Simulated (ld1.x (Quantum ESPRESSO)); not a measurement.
# Pseudopotential generation for nitrogen: TM, PBEsol

Task: generate the file, and judge it by its errors in other configurations, its logarithmic derivatives, its ghosts and its cutoff.

The numbers are computed with ld1.x (Quantum ESPRESSO) 7.5 (PBEsol, scalar-relativistic, spin-unpolarised reference atom).

## Step 1: Settings

Typed settings, in words:

* element: nitrogen (N, Z = 7)
* type: norm-conserving Troullier–Martins (Kleinman–Bylander form)
* frozen core: [He]
* valence charge: 5
* reference configuration: 2s2 2p3
* partial waves: 2s (bound): rc 0.75 bohr; 3d channel at 0.2 Ry: rc 1.60 bohr; 2p (bound): rc 2.05 bohr
* local potential: the p channel
* core correction: not asked for

The nodes and maxima of the atom's own shells, from an earlier all-electron run, set the scale for the radii.

All-electron outer shells of the reference configuration (PBEsol, scalar-relativistic, ld1.x):

```csv
shell,level (eV),outermost node (bohr),outermost maximum (bohr)
1s,-383.09,–,0.15
2s,-18.46,0.32,1.02
2p,-7.04,–,0.98
```

## Step 2: Generation

N.in reads:

```
 &input
   title='N', zed=7., rel=1, dft='PBESOL', iswitch=3,
   config='[He] 2s2 2p3 3d-2',
   nld=3, rlderiv=2.25, eminld=-3.0, emaxld=5.0, deld=0.02
 /
 &inputp
   pseudotype=2, tm=.true., lloc=1,
   nlcc=.false.,
   file_pseudopw='N.UPF', file_wfcaegen='ae.wfc', file_wfcncgen='nc.wfc', file_beta='beta', file_chi='chi'
 /
3
2S  1  0   2.00   0.00  0.75  0.75  0.0
3D  3  2  -2.00   0.20  1.60  1.60  0.0
2P  2  1   3.00   0.00  2.05  2.05  0.0
 &test
   configts(1)='2s2 2p3'
 /
```

Command:

```sh
$ ld1.x < N.in > N.out
```

The output, N.out (without the banner and most projector matrices):

```text
     Program LD1 v.7.5
     --------------------------- All-electron run ----------------------------

     N
     scalar relativistic calculation

     atomic number is  7.00
     dft =PBESOL   lsd =0 sic =0 latt =0  beta=0.20 tr2=1.0E-14
     Exchange-correlation= PBESOL
                           (   1   4  10   8   0   0   0)
     mesh =1085 r(mesh) =  99.89202 a.u. xmin = -7.00 dx = 0.01250
     1 Ry =  13.60569312 eV, c = 137.03599908

     n l     nl                  e(Ry)          e(Ha)          e(eV)
     1 0     1S 1( 2.00)       -28.1565       -14.0782      -383.0885
     2 0     2S 1( 2.00)        -1.3565        -0.6782       -18.4557
     2 1     2P 1( 3.00)        -0.5171        -0.2586        -7.0361

     final scf error:  9.3E-15 reached in  32 iterations

     Etot =    -108.483644 Ry,     -54.241822 Ha,   -1475.995173 eV

     Ekin =     108.209120 Ry,      54.104560 Ha,    1472.260086 eV
     Encl =    -255.679607 Ry,    -127.839804 Ha,   -3478.698271 eV
     Eh   =      51.672015 Ry,      25.836008 Ha,     703.033584 eV
     Exc  =     -12.685173 Ry,      -6.342587 Ha,    -172.590572 eV

     normalization and overlap integrals

     s(1S/1S) =  1.000000  <r> =   0.2302  <r2> =    0.0717  r(max) =   0.1483
     s(2S/2S) =  1.000000  <r> =   1.3234  <r2> =    2.1269  r(max) =   1.0167
     s(2P/2P) =  1.000000  <r> =   1.4836  <r2> =    2.9125  r(max) =   0.9793

     ------------------------ End of All-electron run ------------------------

     --------------------- Generating NC pseudopotential ---------------------

      Generating local pot.: lloc=1, matching radius rcloc =   2.0500

      Wfc   2S  rcut= 0.744  Using Troullier-Martins method

      Wfc   3D  rcut= 1.615  Using Troullier-Martins method

     ------------------- End of pseudopotential generation -------------------

     [... the all-electron block is printed once more ...]


     Computing logarithmic derivative in   2.24872
     Computing logarithmic derivative in   2.24872
     Computing the partial wave expansion
     R is outside the sphere for l=    0 j= 0.00
       no projector for channel:   1
     R is outside the sphere for l=    2 j= 0.00

     ---------------------- Testing the pseudopotential ----------------------

     N
     scalar relativistic calculation

     atomic number is  7.00   valence charge is  5.00
     dft =PBESOL   lsd =0 sic =0 latt =0  beta=0.20 tr2=1.0E-14
     mesh =1085 r(mesh) =  99.89202 xmin = -7.00 dx = 0.01250

     n l     nl             e AE (Ry)        e PS (Ry)    De AE-PS (Ry)
     1 0     2S   1( 2.00)       -1.35647       -1.35647        0.00000
     2 1     2P   1( 3.00)       -0.51714       -0.51714        0.00000

     eps = 9.1E-15  iter = 21

     Etot =    -108.483644 Ry,     -54.241822 Ha,   -1475.995173 eV
     Etotps =   -18.984795 Ry,      -9.492397 Ha,    -258.301288 eV

     Ekin =      11.360996 Ry,       5.680498 Ha,     154.574221 eV
     Encl =     -44.791295 Ry,     -22.395647 Ha,    -609.416610 eV
     Ehrt =      16.019971 Ry,       8.009986 Ha,     217.962816 eV
     Ecxc =      -4.314574 Ry,      -2.157287 Ha,     -58.702771 eV
     Epseu=       2.740107 Ry,       1.370054 Ha,      37.281056 eV

     ---------------------- End of pseudopotential test ----------------------
```

Run time: 0.97 s. Hardware: 1 thread of Neoverse-V1, shared host. This counts the later configuration tests of the new file too.

Partial waves on a coarse radial grid (AE all-electron, PS pseudo):

```csv
r (bohr),2s AE,2s PS,2p AE,2p PS
0.103,-0.3838,0.0843,0.0762,0.0250
0.205,-0.2830,0.1711,0.2205,0.0961
0.308,-0.0299,0.2663,0.3709,0.2053
0.410,0.2352,0.3749,0.5002,0.3370
0.513,0.4655,0.5049,0.6040,0.4772
0.615,0.6414,0.6452,0.6806,0.6068
0.718,0.7661,0.7661,0.7333,0.7147
0.820,0.8432,0.8432,0.7643,0.7904
0.923,0.8829,0.8829,0.7782,0.8330
1.025,0.8929,0.8929,0.7784,0.8446
1.128,0.8809,0.8809,0.7682,0.8318
1.230,0.8534,0.8534,0.7504,0.8028
1.332,0.8153,0.8153,0.7271,0.7649
1.435,0.7701,0.7701,0.6998,0.7234
1.538,0.7210,0.7210,0.6700,0.6825
1.640,0.6707,0.6707,0.6389,0.6444
1.743,0.6199,0.6199,0.6069,0.6087
1.845,0.5706,0.5706,0.5752,0.5755
1.948,0.5226,0.5226,0.5434,0.5434
2.050,0.4775,0.4775,0.5126,0.5126
2.153,0.4346,0.4346,0.4824,0.4824
2.255,0.3949,0.3949,0.4536,0.4536
2.358,0.3577,0.3577,0.4256,0.4256
2.460,0.3237,0.3237,0.3992,0.3992
2.562,0.2924,0.2924,0.3741,0.3741
2.665,0.2635,0.2635,0.3500,0.3500
```

## Step 3: Configuration tests

N.test.in reads:

```
 &input
   title='N', zed=7., rel=1, dft='PBESOL', iswitch=2,
   config='[He] 2s2 2p3 3d-2'
 /
 &test
   file_pseudo='N.UPF', nconf=8,
   configts(1)='2s2 2p3',
   configts(2)='2s2 2p2',
   configts(3)='2s2 2p1',
   configts(4)='2s2 2p0',
   configts(5)='2s1 2p3',
   configts(6)='2s1 2p4',
   configts(7)='2s2 2p2.5',
   configts(8)='2s0 2p5'
 /
```

Command:

```sh
$ ld1.x < N.test.in > N.test.out
```

N.test.out, the pseudopotential blocks:

```text
     ---------------------- Testing the pseudopotential ----------------------

     N
     scalar relativistic calculation

     atomic number is  7.00   valence charge is  5.00
     dft =PBESOL   lsd =0 sic =0 latt =0  beta=0.20 tr2=1.0E-14
     mesh =1085 r(mesh) =  99.89202 xmin = -7.00 dx = 0.01250

     n l     nl             e AE (Ry)        e PS (Ry)    De AE-PS (Ry)
     1 0     2S   1( 2.00)       -1.35647       -1.35647        0.00000
     2 1     2P   1( 3.00)       -0.51714       -0.51714        0.00000

     eps = 6.3E-15  iter = 21

     Etot =    -108.483644 Ry,     -54.241822 Ha,   -1475.995173 eV
     Etotps =   -18.984795 Ry,      -9.492397 Ha,    -258.301289 eV

     Ekin =      11.360996 Ry,       5.680498 Ha,     154.574220 eV
     Encl =     -44.791295 Ry,     -22.395647 Ha,    -609.416610 eV
     Ehrt =      16.019971 Ry,       8.009986 Ha,     217.962816 eV
     Ecxc =      -4.314574 Ry,      -2.157287 Ha,     -58.702771 eV
     Epseu=       2.740107 Ry,       1.370054 Ha,      37.281056 eV

     ---------------------- End of pseudopotential test ----------------------

     ---------------------- Testing the pseudopotential ----------------------

     N
     [...]
     n l     nl             e AE (Ry)        e PS (Ry)    De AE-PS (Ry)
     1 0     2S   1( 2.00)       -2.37440       -2.37846        0.00406
     2 1     2P   1( 2.00)       -1.51394       -1.50751       -0.00643  !

     eps = 5.0E-15  iter = 15

     Etot =    -107.489880 Ry,     -53.744940 Ha,   -1462.474315 eV
     Etotps =   -17.992374 Ry,      -8.996187 Ha,    -244.798717 eV
     dEtot_ae =       0.993765 Ry
     dEtot_ps =       0.992421 Ry,   Delta E=       0.001344 Ry

     [...]
     ---------------------- End of pseudopotential test ----------------------

     ---------------------- Testing the pseudopotential ----------------------

     N
     [...]
     n l     nl             e AE (Ry)        e PS (Ry)    De AE-PS (Ry)
     1 0     2S   1( 2.00)       -3.59861       -3.58561       -0.01300  !
     2 1     2P   1( 1.00)       -2.74620       -2.69562       -0.05058  !

     eps = 6.7E-15  iter = 21

     Etot =    -105.377725 Ry,     -52.688863 Ha,   -1433.736992 eV
     Etotps =   -15.904249 Ry,      -7.952124 Ha,    -216.388325 eV
     dEtot_ae =       3.105919 Ry
     dEtot_ps =       3.080546 Ry,   Delta E=       0.025373 Ry

     [...]
     ---------------------- End of pseudopotential test ----------------------

     ---------------------- Testing the pseudopotential ----------------------

     N
     [...]
     n l     nl             e AE (Ry)        e PS (Ry)    De AE-PS (Ry)
     1 0     2S   1( 2.00)       -4.98722       -4.91533       -0.07189  !
     2 1     2P   1( 0.00)       -4.17580       -4.01507       -0.16074  !

     eps = 8.9E-15  iter = 14

     Etot =    -101.931767 Ry,     -50.965884 Ha,   -1386.852346 eV
     Etotps =   -12.557342 Ry,      -6.278671 Ha,    -170.851336 eV
     dEtot_ae =       6.551877 Ry
     dEtot_ps =       6.427453 Ry,   Delta E=       0.124424 Ry

     [...]
     ---------------------- End of pseudopotential test ----------------------

     ---------------------- Testing the pseudopotential ----------------------

     N
     [...]
     n l     nl             e AE (Ry)        e PS (Ry)    De AE-PS (Ry)
     1 0     2S   1( 1.00)       -2.38344       -2.40183        0.01839  !
     2 1     2P   1( 3.00)       -1.52190       -1.53166        0.00976  !

     eps = 6.6E-15  iter = 26

     Etot =    -106.628866 Ry,     -53.314433 Ha,   -1450.759623 eV
     Etotps =   -17.121787 Ry,      -8.560893 Ha,    -232.953774 eV
     dEtot_ae =       1.854779 Ry
     dEtot_ps =       1.863008 Ry,   Delta E=      -0.008229 Ry

     [...]
     ---------------------- End of pseudopotential test ----------------------

     ---------------------- Testing the pseudopotential ----------------------

     N
     [...]
     n l     nl             e AE (Ry)        e PS (Ry)    De AE-PS (Ry)
     1 0     2S   1( 1.00)       -1.38978       -1.39419        0.00441
     2 1     2P   1( 4.00)       -0.54835       -0.55299        0.00464

     eps = 9.4E-15  iter = 32

     Etot =    -107.643238 Ry,     -53.821619 Ha,   -1464.560865 eV
     Etotps =   -18.144505 Ry,      -9.072253 Ha,    -246.868568 eV
     dEtot_ae =       0.840406 Ry
     dEtot_ps =       0.840290 Ry,   Delta E=       0.000117 Ry

     [...]
     ---------------------- End of pseudopotential test ----------------------

     ---------------------- Testing the pseudopotential ----------------------

     N
     [...]
     n l     nl             e AE (Ry)        e PS (Ry)    De AE-PS (Ry)
     1 0     2S   1( 2.00)       -1.83603       -1.83928        0.00326
     2 1     2P   1( 2.50)       -0.98296       -0.98250       -0.00047

     eps = 9.5E-15  iter = 24

     Etot =    -108.111540 Ry,     -54.055770 Ha,   -1470.932442 eV
     Etotps =   -18.612645 Ry,      -9.306322 Ha,    -253.237932 eV
     dEtot_ae =       0.372104 Ry
     dEtot_ps =       0.372150 Ry,   Delta E=      -0.000046 Ry

     [...]
     ---------------------- End of pseudopotential test ----------------------

     ---------------------- Testing the pseudopotential ----------------------

     N
     [...]
     n l     nl             e AE (Ry)        e PS (Ry)    De AE-PS (Ry)
     1 0     2S   1( 0.00)       -1.42028       -1.42901        0.00874  !
     2 1     2P   1( 5.00)       -0.57697       -0.58545        0.00848  !

     eps = 1.5E-16  iter = 12

     Etot =    -106.800849 Ry,     -53.400424 Ha,   -1453.099576 eV
     Etotps =   -17.302178 Ry,      -8.651089 Ha,    -235.408126 eV
     dEtot_ae =       1.682795 Ry
     dEtot_ps =       1.682616 Ry,   Delta E=       0.000179 Ry

     [...]
     ---------------------- End of pseudopotential test ----------------------
```

The tests as a table, with energies relative to 2s2 2p3.

| valence configuration | charge | ΔE all-electron (eV) | error AE − PS (meV) |
| --- | --- | --- | --- |
| 2s2 2p2 | +1 | 13.521 | +18 |
| 2s2 2p1 | +2 | 42.258 | +345 |
| 2s2 2p0 | +3 | 89.143 | +1693 |
| 2s1 2p3 | +1 | 25.236 | -112 |
| 2s1 2p4 | 0 | 11.434 | +1.6 |
| 2s2 2p2.5 | +0.5 | 5.063 | -0.6 |
| 2s0 2p5 | 0 | 22.896 | +2.4 |

## Step 4: Does it scatter like the atom?

Taken from the files of the generation run. The phase is arctan(r·u′/u) with u = r·R, unwrapped, with energies in Ry. A pole is an energy at which the radial function vanishes at the test radius. The pseudo phase is shifted by a multiple of π to meet the all-electron one at the reference energy. Levels narrower than the energy grid can be missing from the poles. The last column is the largest difference on the grid between −1 and +1 Ry.

| channel | radius (bohr) | reference (Ry) | poles AE | poles PS | window around the reference with phases within 0.05 rad (Ry) | largest difference near zero (rad) |
| --- | --- | --- | --- | --- | --- | --- |
| s | 2.25 | -1.36 | -0.93 | -0.92 | below 1.1 | 0.036 |
| p | 2.25 | -0.52 | -0.03 | -0.01 | below 1.1 | 0.035 |
| d | 2.25 | 0.20 | 4.27 | 3.99 | below 4.6 | 0.001 |

Phases (rad) along the scan:

| E (Ry) | s AE | s PS | p AE | p PS |
| --- | --- | --- | --- | --- |
| -3.00 | 1.245 | 1.249 | 1.296 | 1.300 |
| -2.52 | 1.171 | 1.176 | 1.264 | 1.268 |
| -2.04 | 0.977 | 0.986 | 1.214 | 1.220 |
| -1.56 | -0.318 | -0.310 | 1.123 | 1.131 |
| -1.08 | -1.487 | -1.485 | 0.867 | 0.880 |
| -0.60 | -1.682 | -1.675 | -0.628 | -0.626 |
| -0.12 | -1.779 | -1.767 | -1.519 | -1.511 |
| 0.36 | -1.863 | -1.843 | -1.715 | -1.696 |
| 0.84 | -1.964 | -1.929 | -1.835 | -1.800 |
| 1.32 | -2.121 | -2.051 | -1.966 | -1.897 |
| 1.80 | -2.420 | -2.265 | -2.175 | -2.023 |
| 2.28 | -3.056 | -2.712 | -2.629 | -2.233 |
| 2.76 | -3.817 | -3.490 | -3.501 | -2.659 |
| 3.24 | -4.216 | -4.065 | -4.113 | -3.413 |
| 3.72 | -4.404 | -4.333 | -4.372 | -4.008 |
| 4.20 | -4.510 | -4.473 | -4.502 | -4.292 |
| 4.68 | -4.577 | -4.558 | -4.581 | -4.437 |

## Step 5: Cutoff and ghost test in a Bessel basis

This step uses the generator's waves and projectors in a separate script. Basis: spherical Bessel functions vanishing at 20 bohr, q² up to the cutoff; potential fixed at the reference.

All-electron valence levels (Ry): 2s -1.3565, 2p -0.5171. The lowest levels of each channel (Ry) by cutoff; the last column sums, over occupied levels, occupation times the distance from the level at 400 Ry. A positive value at high cutoff is not a bound level.

```
cutoff (Ry)     s #1    d #1     p #1    f #1  Σ f·Δε (mRy)
          8  -1.2548  0.0771  -0.1269  0.1195        1373.8
         18  -1.2745  0.0771  -0.4361  0.1195         406.8
         30  -1.3178  0.0771  -0.5144  0.1195          85.4
         50  -1.3480  0.0771  -0.5170  0.1195          17.3
         80  -1.3494  0.0771  -0.5171  0.1195          14.1
        100  -1.3517  0.0771  -0.5171  0.1195           9.4
        120  -1.3541  0.0771  -0.5171  0.1195           4.7
        180  -1.3558  0.0771  -0.5171  0.1195           1.2
        230  -1.3560  0.0771  -0.5171  0.1195           0.8
        300  -1.3564  0.0771  -0.5171  0.1195           0.1
        400  -1.3564  0.0771  -0.5171  0.1195           0.0
```

The sum stays within 10 mRy from 100 Ry and within 1 mRy from 230 Ry. The sum leaves out empty levels, which can need more. Ghost test: no level below the all-electron spectrum of its channel (s, d, p, f tested).

## Step 6: What came out

```
                                                quantity                   value
               cutoffs for 10 and 1 mRy, occupied levels       100 Ry and 230 Ry
                                            bound ghosts              none found
                            largest test error (AE − PS)  +1693 meV, for 2s2 2p0
largest phase difference near zero energy, channels read               0.036 rad
```

The worst unpolarised test, 2s2 2p0, is off by 1693 meV on 89.1 eV; by total energies transferability rates as poor. That test lies far up in energy; among those under 40 eV, nearer to bonding, the largest error is 112 meV. It counts as hard, with 100 Ry needed at the looser tolerance. The slowest occupied level is 2s: taken alone it needs 140 Ry to come within 1 mRy, against 35 Ry for 2p. It is free of bound ghosts as far as tested. Of the channels read, s scatters worst near zero energy, by up to 0.04 rad. These are tests on the free atom; a crystal test is still owed.
